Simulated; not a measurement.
Crystal: AgAu.

```
Ag Au
1.0
     3.05738    0.00000    0.00000
     0.00000    3.05738    0.00000
     0.00000    0.00000    4.29529
Ag Au
1 1
Direct
  0.00000 0.00000 0.00000
  0.50000 0.50000 0.50000
```

The cell was built by a generator and needn't be a form met in nature.

| Item | Value |
| --- | --- |
| Program | unnamed code |
| Task | relaxation of cell and atoms |
| Functional | HF |
| Potentials or basis | built-in PAW |
| Cutoff | 420 eV (not typed: the program's choice for these potentials) |
| k mesh | 5 × 5 × 3 |
| Occupations | fermi-dirac, width 0.05 eV |
| Spin | no spin polarisation |

At the start: volume 20.08 Å³/atom.

Q: How do energy, volume and symmetry change on relaxing?

A: It ends after 5 steps and the volume is 20.78 Å³/atom (+3.5 %); space group P4/mmm (No. 123, to 0.05 Å).

Step by step:
```tsv
step	energy change (eV)	largest force (eV/Å)	volume (Å³)
1	0.0000	0.0000	40.15
2	-0.0039	0.0000	42.03
3	-0.0064	0.0000	41.61
4	-0.0067	0.0000	41.56
5	-0.0137	0.0000	41.56
```

Final structure:
```xyz
2
Lattice="3.0671 0.0000 0.0000 0.0000 3.0671 0.0000 0.0000 0.0000 4.4177" Properties=species:S:1:pos:R:3 pbc="T T T"
Ag    0.0000    0.0000    0.0000
Au    1.5335    1.5335    2.2088
```

Caveat: the k mesh is coarse (spacing up to 0.49 Å⁻¹), so the values aren't converged, least of all with exact exchange; the plane-wave basis is chosen anew once the cell has moved, so the energies of steps on either side of that aren't comparable; the pressure holds a Pulay correction of +0.7 GPa for the finite cutoff; the PAW data sets come from PBE, with cores solved anew for the run's functional, which leaves a small shift of forces and pressure.

Cost: the HF cell relaxation behind this (2 atoms in its input) took 93 s of wall time on one NVIDIA H100 GPU, with 2 threads of AMD EPYC 7R13 (Zen 3). The host was shared, so the time is rough. The program was a development build.
